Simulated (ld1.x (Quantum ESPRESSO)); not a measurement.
# A PAW potential for Pr, from input to tests

Aim: build the potential from the settings below, then test how well it stands in for the atom: other configurations, scattering, ghost states and the plane-wave cutoff that it needs.

Program: ld1.x (Quantum ESPRESSO) 7.5. Reference atom: Wu–Cohen, scalar-relativistic, spherical and spin-unpolarised. All values are calculated.

### Step 1. Settings

Typed settings, in words:

| Item | Value |
| --- | --- |
| element | praseodymium (Pr, Z = 59) |
| type | PAW |
| frozen core | [Kr] 4d10 |
| valence charge | 13 |
| reference configuration | 4f3 5s2 5p6 5d0 6s2 6p0 |
| partial waves | 5s (bound): rcut 2.10, rcutus 2.25 bohr; 6s (bound): rcut 2.10, rcutus 2.25 bohr; 5p (bound): rcut 3.00, rcutus 3.35 bohr; 6p (bound, empty): rcut 3.00, rcutus 3.35 bohr; 5d (bound, empty): rcut 3.40, rcutus 3.65 bohr; 5d channel at 0.4 Ry: rcut 3.40, rcutus 3.65 bohr; 4f (bound): rcut 0.80, rcutus 0.95 bohr; 4f channel at 1.1 Ry: rcut 0.80, rcutus 0.95 bohr |
| local potential | all-electron potential smoothed inside 2.25 bohr (lloc = -1) |
| core correction | Bessel-smoothed model core, default radius (core density twice the valence density) |
| augmentation charge | PSQ, radius 0.85 bohr |

An earlier all-electron run gives the scale for the radii.

All-electron outer shells of the reference configuration (Wu–Cohen, scalar-relativistic, ld1.x):

```csv
shell,level (eV),outermost node (bohr),outermost maximum (bohr)
4p,-215.08,0.32,0.60
4d,-110.44,0.30,0.64
5s,-39.04,0.74,1.35
5p,-21.47,0.79,1.53
6s,-3.48,1.81,3.85
5d,-2.03,0.91,2.28
4f,-1.27,–,0.69
6p,-1.22,2.18,5.07
```

### Step 2. Generation

Pr.in reads:

```
 &input
   title='Pr', zed=59., rel=1, dft='WC', iswitch=3,
   config='[Xe] 4f3 5d0 6s2 6p0',
   nld=4, rlderiv=3.95, eminld=-5.0, emaxld=5.0, deld=0.02
 /
 &inputp
   pseudotype=3, lpaw=.true., tm=.true., lloc=-1, rcloc=2.25,
   nlcc=.true., new_core_ps=.true.,
   which_augfun='PSQ', rmatch_augfun=0.85,
   file_pseudopw='Pr.UPF', file_wfcaegen='ae.wfc', file_wfcncgen='nc.wfc', file_beta='beta', file_chi='chi', file_wfcusgen='us.wfc'
 /
8
5S  1  0   2.00   0.00  2.10  2.25  0.0
6S  2  0   2.00   0.00  2.10  2.25  0.0
5P  2  1   6.00   0.00  3.00  3.35  0.0
6P  3  1   0.00   0.00  3.00  3.35  0.0
5D  3  2   0.00   0.00  3.40  3.65  0.0
5D  3  2   0.00   0.40  3.40  3.65  0.0
4F  4  3   3.00   0.00  0.80  0.95  0.0
4F  4  3   0.00   1.10  0.80  0.95  0.0
 &test
   configts(1)='4f3 5s2 5p6 5d0 6s2 6p0'
 /
```

Started as:

```sh
$ ld1.x < Pr.in > Pr.out
```

The output, Pr.out (without the banner and most projector matrices):

```text
     Program LD1 v.7.5
     --------------------------- All-electron run ----------------------------

     Pr
     scalar relativistic calculation

     atomic number is 59.00
     dft =WC   lsd =0 sic =0 latt =0  beta=0.20 tr2=1.0E-14
     Exchange-correlation= WC
                           (   1   4  11   4   0   0   0)
     mesh =1255 r(mesh) =  99.23220 a.u. xmin = -7.00 dx = 0.01250
     1 Ry =  13.60569312 eV, c = 137.03599908

     n l     nl                  e(Ry)          e(Ha)          e(eV)
     1 0     1S 1( 2.00)     -3073.1921     -1536.5960    -41812.9083
     2 0     2S 1( 2.00)      -494.3925      -247.1963     -6726.5533
     2 1     2P 1( 6.00)      -442.4253      -221.2127     -6019.5032
     3 0     3S 1( 2.00)      -106.6477       -53.3238     -1451.0156
     3 1     3P 1( 6.00)       -90.1879       -45.0939     -1227.0685
     4 0     4S 1( 2.00)       -21.1862       -10.5931      -288.2533
     4 1     4P 1( 6.00)       -15.8082        -7.9041      -215.0808
     3 2     3D 1(10.00)       -67.0602       -33.5301      -912.4010
     5 0     5S 1( 2.00)        -2.8695        -1.4348       -39.0417
     5 1     5P 1( 6.00)        -1.5778        -0.7889       -21.4672
     4 2     4D 1(10.00)        -8.1170        -4.0585      -110.4368
     4 3     4F 1( 3.00)        -0.0935        -0.0468        -1.2728
     5 2     5D 1( 0.00)        -0.1493        -0.0747        -2.0318
     6 0     6S 1( 2.00)        -0.2559        -0.1279        -3.4817
     6 1     6P 1( 0.00)        -0.0895        -0.0448        -1.2182

     final scf error:  6.9E-15 reached in  34 iterations

     Etot =  -18472.900609 Ry,   -9236.450304 Ha, -251336.616771 eV

     Ekin =   19620.312065 Ry,    9810.156033 Ha,  266947.944935 eV
     Encl =  -44820.730644 Ry,  -22410.365322 Ha, -609817.106693 eV
     Eh   =    7157.254209 Ry,    3578.627105 Ha,   97379.404378 eV
     Exc  =    -429.736239 Ry,    -214.868119 Ha,   -5846.859390 eV

     normalization and overlap integrals

     s(1S/1S) =  1.000000  <r> =   0.0241  <r2> =    0.0008  r(max) =   0.0153
     s(2S/2S) =  1.000000  <r> =   0.1031  <r2> =    0.0125  r(max) =   0.0872
     s(2P/2P) =  1.000000  <r> =   0.0905  <r2> =    0.0100  r(max) =   0.0705
     s(3S/3S) =  1.000000  <r> =   0.2724  <r2> =    0.0848  r(max) =   0.2491
     s(3P/3P) =  1.000000  <r> =   0.2705  <r2> =    0.0848  r(max) =   0.2429
     s(4S/4S) =  1.000000  <r> =   0.6225  <r2> =    0.4373  r(max) =   0.5755
     s(4P/4P) =  1.000000  <r> =   0.6595  <r2> =    0.4946  r(max) =   0.6050
     s(3D/3D) =  1.000000  <r> =   0.2475  <r2> =    0.0722  r(max) =   0.2014
     s(5S/5S) =  1.000000  <r> =   1.5068  <r2> =    2.5544  r(max) =   1.3464
     s(5P/5P) =  1.000000  <r> =   1.7671  <r2> =    3.5503  r(max) =   1.5257
     s(4D/4D) =  1.000000  <r> =   0.7274  <r2> =    0.6142  r(max) =   0.6360
     s(4F/4F) =  1.000002  <r> =   1.2088  <r2> =    2.1537  r(max) =   0.6942
     s(5D/5D) =  1.000000  <r> =   3.3142  <r2> =   13.5766  r(max) =   2.2761
     s(6S/6S) =  1.000000  <r> =   4.4654  <r2> =   22.5738  r(max) =   3.8476
     s(6P/6P) =  1.000000  <r> =   6.1069  <r2> =   42.8473  r(max) =   5.0655

     ------------------------ End of All-electron run ------------------------

     --------------------- Generating PAW atomic setup --------------------

      Generating local potential from pseudized AE potential:
      Matching radius rcloc =   2.2500

      Local pseudo, rcloc= 2.276 Estimated cut-off energy=     4.83 Ry

      Computing core charge for nlcc:

       r > 1.04 : true rho core
      Core charge pseudized with two Bessel functions
      Integrated core pseudo-charge :  22.85
      Wfc-us  5S rcutus= 2.276  Estimated cut-off energy=    10.48 Ry
      Wfc-us  6S rcutus= 2.276  Estimated cut-off energy=    20.73 Ry
      Wfc-us  5P rcutus= 3.312  Estimated cut-off energy=     8.02 Ry
      Wfc-us  6P rcutus= 3.312  Estimated cut-off energy=    15.04 Ry
      Wfc-us  5D rcutus= 3.660  Estimated cut-off energy=     8.56 Ry
      Wfc-us  5D rcutus= 3.660  Estimated cut-off energy=    14.20 Ry
      Wfc-us  4F rcutus= 0.949  Estimated cut-off energy=   171.66 Ry
      Wfc-us  4F rcutus= 0.949  Estimated cut-off energy=   176.11 Ry

     Required augmentation: PSQ   radius:    0.850000

     Q pseudized with Bessel functions
     Expected ecutrho=     766.5509 due to l1=  3   l2=  3

     Estimated PAW energy = -506.117725 Ryd

     The PAW screened D coefficients
     5.12851     2.00328     0.00000     0.00000     0.00000     0.00000
     0.00000     0.00000
     2.00328     0.74257     0.00000     0.00000     0.00000     0.00000
     0.00000     0.00000
     0.00000     0.00000    -0.61753     0.70482     0.00000     0.00000
     0.00000     0.00000
     0.00000     0.00000     0.70482     0.59154     0.00000     0.00000
     0.00000     0.00000
     0.00000     0.00000     0.00000     0.00000    -0.03632     0.05288
     0.00000     0.00000
     0.00000     0.00000     0.00000     0.00000     0.05288     0.04431
     0.00000     0.00000
     0.00000     0.00000     0.00000     0.00000     0.00000     0.00000
    -9.47525    -6.60718
     0.00000     0.00000     0.00000     0.00000     0.00000     0.00000
    -6.60718    -4.67712

     The PAW descreened D coefficients (US)
    -0.22315    -0.31815     0.00000     0.00000     0.00000     0.00000
     0.00000     0.00000
    -0.31815    -0.25931     0.00000     0.00000     0.00000     0.00000
     0.00000     0.00000
     0.00000     0.00000     1.49490    -0.20740     0.00000     0.00000
     0.00000     0.00000
     0.00000     0.00000    -0.20740    -2.98480     0.00000     0.00000
     0.00000     0.00000
     0.00000     0.00000     0.00000     0.00000     0.63943     0.44424
     0.00000     0.00000
     0.00000     0.00000     0.00000     0.00000     0.44424     0.18638
     0.00000     0.00000
     0.00000     0.00000     0.00000     0.00000     0.00000     0.00000
    -8.08894    -5.52258
     0.00000     0.00000     0.00000     0.00000     0.00000     0.00000
    -5.52258    -3.82920

     ------------------- End of pseudopotential generation -------------------

     [... the all-electron block is printed once more ...]


     Computing logarithmic derivative in   3.96986
     Computing logarithmic derivative in   3.96986
     Computing the partial wave expansion
     R is outside the sphere for l=    0 j= 0.00
     R is outside the sphere for l=    0 j= 0.00
     R is outside the sphere for l=    1 j= 0.00
     R is outside the sphere for l=    1 j= 0.00
     R is outside the sphere for l=    2 j= 0.00
     R is outside the sphere for l=    2 j= 0.00
     R is outside the sphere for l=    3 j= 0.00
     R is outside the sphere for l=    3 j= 0.00

     ---------------------- Testing the pseudopotential ----------------------

     Pr
     scalar relativistic calculation

     atomic number is 59.00   valence charge is 13.00
     dft = SLA  PW   WCX  PBC   lsd =0 sic =0 latt =0  beta=0.20 tr2=1.0E-14
     mesh =1255 r(mesh) =  99.23220 xmin = -7.00 dx = 0.01250

     n l     nl             e AE (Ry)        e PS (Ry)    De AE-PS (Ry)
     4 3     4F   1( 3.00)       -0.09355       -0.09361        0.00006
     1 0     5S   1( 2.00)       -2.86951       -2.86957        0.00006
     2 1     5P   1( 6.00)       -1.57781       -1.57788        0.00006
     3 2     5D   1( 0.00)       -0.14933       -0.14938        0.00005
     2 0     6S   1( 2.00)       -0.25590       -0.25593        0.00004
     3 1     6P   1( 0.00)       -0.08954       -0.08963        0.00009

     eps = 2.0E-16  iter = 20

     Etot =  -18472.900609 Ry,   -9236.450304 Ha, -251336.616771 eV
     Etotps =  -506.117724 Ry,    -253.058862 Ha,   -6886.082433 eV

     Ekin =     181.560771 Ry,      90.780386 Ha,    2470.260140 eV
     Encl =    -339.928403 Ry,    -169.964201 Ha,   -4624.961532 eV
     Ehrt =      81.986099 Ry,      40.993049 Ha,    1115.477702 eV
     Ecxc =    -429.736191 Ry,    -214.868096 Ha,   -5846.858743 eV
     (Ecc =     -68.220080 Ry,     -34.110040 Ha,    -928.181471 eV)

     ---------------------- End of pseudopotential test ----------------------
```

Run time: 1.4 s. Hardware: 1 thread, shared host. (Generation and the later configuration tests together.)

All-electron and pseudo partial waves u(r) = r·R(r), from the program's wave files:

```
r (bohr)    6p AE    6p PS   4f AE   4f PS
   0.182   0.0712   0.0291  0.1962  0.0229
   0.365  -0.0495   0.1113  0.6358  0.2534
   0.548  -0.1057   0.2303  0.8773  0.6803
   0.730  -0.0266   0.3620  0.9190  0.9042
   0.912   0.0780   0.4817  0.8645  0.8647
   1.095   0.1527   0.5675  0.7771  0.7771
   1.277   0.1854   0.6033  0.6858  0.6858
   1.460   0.1823   0.5838  0.6000  0.6000
   1.642   0.1535   0.5139  0.5236  0.5236
   1.825   0.1081   0.4053  0.4565  0.4565
   2.007   0.0542   0.2767  0.3988  0.3988
   2.190  -0.0035   0.1444  0.3490  0.3490
   2.372  -0.0609   0.0245  0.3066  0.3066
   2.555  -0.1163  -0.0758  0.2700  0.2700
   2.738  -0.1680  -0.1537  0.2388  0.2388
   2.920  -0.2152  -0.2121  0.2123  0.2123
   3.102  -0.2579  -0.2577  0.1896  0.1896
   3.285  -0.2964  -0.2964  0.1701  0.1701
   3.468  -0.3303  -0.3303  0.1533  0.1533
   3.650  -0.3597  -0.3597  0.1388  0.1388
   3.832  -0.3847  -0.3847  0.1262  0.1262
   4.015  -0.4058  -0.4058  0.1150  0.1150
   4.198  -0.4228  -0.4228  0.1051  0.1051
   4.380  -0.4360  -0.4360  0.0963  0.0963
   4.562  -0.4457  -0.4457  0.0884  0.0884
   4.745  -0.4522  -0.4522  0.0812  0.0812
```

### Step 3. Configuration tests

Pr.test.in reads:

```
 &input
   title='Pr', zed=59., rel=1, dft='WC', iswitch=2,
   config='[Xe] 4f3 5d0 6s2 6p0'
 /
 &test
   file_pseudo='Pr.UPF', nconf=8,
   configts(1)='4f3 5s2 5p6 5d0 6s2 6p0',
   configts(2)='4f3 5s2 5p6 5d0 6s1 6p0',
   configts(3)='4f3 5s2 5p6 5d0 6s0 6p0',
   configts(4)='4f2 5s2 5p6 5d0 6s0 6p0',
   configts(5)='4f4 5s2 5p6 5d0 6s0 6p0',
   configts(6)='4f3 5s1 5p6 5d0 6s2 6p0',
   configts(7)='4f3 5s2 5p5 5d0 6s2 6p0',
   configts(8)='4f3 5s2 5p6 5d0 6s1 6p1'
 /
```

Started as:

```sh
$ ld1.x < Pr.test.in > Pr.test.out
```

Pr.test.out, the pseudopotential blocks:

```text
     ---------------------- Testing the pseudopotential ----------------------

     Pr
     scalar relativistic calculation

     atomic number is 59.00   valence charge is 13.00
     dft =SLA  PW   WCX  PBC   lsd =0 sic =0 latt =0  beta=0.20 tr2=1.0E-14
     mesh =1255 r(mesh) =  99.23220 xmin = -7.00 dx = 0.01250

     n l     nl             e AE (Ry)        e PS (Ry)    De AE-PS (Ry)
     4 3     4F   1( 3.00)       -0.09355       -0.09361        0.00006
     1 0     5S   1( 2.00)       -2.86951       -2.86957        0.00006
     2 1     5P   1( 6.00)       -1.57781       -1.57788        0.00006
     3 2     5D   1( 0.00)       -0.14933       -0.14938        0.00005
     2 0     6S   1( 2.00)       -0.25590       -0.25593        0.00004
     3 1     6P   1( 0.00)       -0.08954       -0.08963        0.00009

     eps = 2.0E-16  iter = 20

     Etot =  -18472.900609 Ry,   -9236.450304 Ha, -251336.616771 eV
     Etotps =  -506.117724 Ry,    -253.058862 Ha,   -6886.082433 eV

     Ekin =     181.560772 Ry,      90.780386 Ha,    2470.260140 eV
     Encl =    -339.928403 Ry,    -169.964201 Ha,   -4624.961532 eV
     Ehrt =      81.986099 Ry,      40.993049 Ha,    1115.477702 eV
     Ecxc =    -429.736191 Ry,    -214.868096 Ha,   -5846.858743 eV
     (Ecc =     -68.220080 Ry,     -34.110040 Ha,    -928.181471 eV)

     ---------------------- End of pseudopotential test ----------------------
```

7 tests gave no usable energy difference (4f3 5s2 5p6 5d0 6s1 6p0; 4f3 5s2 5p6 5d0 6s0 6p0; 4f2 5s2 5p6 5d0 6s0 6p0; 4f4 5s2 5p6 5d0 6s0 6p0; others); the test run stopped with "negative rho".

### Step 4. Does it scatter like the atom?

Taken from the files of the generation run. The phase is arctan(r·u′/u) with u = r·R, unwrapped, with energies in Ry. A pole is an energy at which the radial function vanishes at the test radius. The pseudo phase is shifted by a multiple of π to meet the all-electron one at the reference energy. Levels narrower than the energy grid can be missing from the poles. Left out: s, p, where the overlap operator is not positive , so their phases aren't trusted. The last column is the largest difference on the grid between −1 and +1 Ry.

| channel | radius (bohr) | reference (Ry) | poles AE | poles PS | window around the reference with phases within 0.05 rad (Ry) | largest difference near zero (rad) |
| --- | --- | --- | --- | --- | --- | --- |
| d | 3.97 | -0.15 | 0.14, 2.93 | 0.14, 0.84 | below 0.7 | 2.852 |
| f | 3.97 | -0.09 | -0.07, 1.91 | -0.07, 1.91 | the whole range | 0.000 |

Phases (rad) along the scan:

```
E (Ry)    d AE    d PS    f AE    f PS
 -5.00   1.457   1.456   1.462   1.462
 -4.48   1.450   1.449   1.456   1.456
 -3.96   1.442   1.440   1.449   1.449
 -3.44   1.433   1.430   1.441   1.441
 -2.92   1.420   1.417   1.431   1.431
 -2.40   1.404   1.400   1.419   1.419
 -1.88   1.380   1.376   1.402   1.402
 -1.36   1.341   1.336   1.379   1.379
 -0.84   1.257   1.251   1.341   1.341
 -0.32   0.688   0.681   1.255   1.255
  0.20  -1.613  -1.614  -1.948  -1.948
  0.72  -1.880  -1.972  -2.642  -2.642
  1.24  -2.809  -5.146  -4.381  -4.381
  1.76  -4.377  -6.015  -4.670  -4.670
  2.28  -4.606  -7.265  -4.801  -4.801
  2.80  -4.696  -7.576  -4.989  -4.987
  3.32  -4.758  -7.688  -6.491  -6.456
  3.84  -4.826  -7.746  -7.627  -7.622
  4.36  -4.955  -7.782  -7.771  -7.769
  4.88  -5.692  -7.807  -7.836  -7.833
```

### Step 5. Plane-wave convergence, by spherical Bessel functions

A separate test, outside the generator: the pseudo-atom's Hamiltonian at the reference potential is diagonalised in spherical Bessel functions j_l(qr) that vanish at 20 bohr, with q² up to the cutoff.

No cutoffs are read. The overlap operator is not positive in s, p (lowest eigenvalue -0.784), so the test is not defined there. The ghost test is not conclusive.

### Step 6. Summary of results

| quantity | value |
| --- | --- |
| cutoffs | not determined |
| bound ghosts | not determined |
| configuration tests | no usable energy difference |
| largest phase difference near zero energy, channels read | 2.852 rad |
| lowest eigenvalue of the overlap (Bessel basis) | -0.784 (s) |
| density cutoff estimated by the generator | 767 Ry |

In words: The overlap operator is not positive definite in s, p, so a plane-wave run would break down once the basis is large enough. The test run broke off, so later configurations gave nothing; no test gave an energy difference. No cutoffs are read. Ghosts could not be judged. Near zero energy the largest phase difference among the channels read is 2.85 rad, in the d channel. A step near π is an extra or missing state, not a misfit of shape. In the d channel the atom's pole at 2.93 Ry sits lower, at 0.84 Ry, in the pseudo curve. The pseudo curves have a pole with no partner nearby in the atom's: d at 0.84 Ry. At positive energy that is a spurious or a displaced resonance. All of this concerns the isolated atom, not yet a solid.
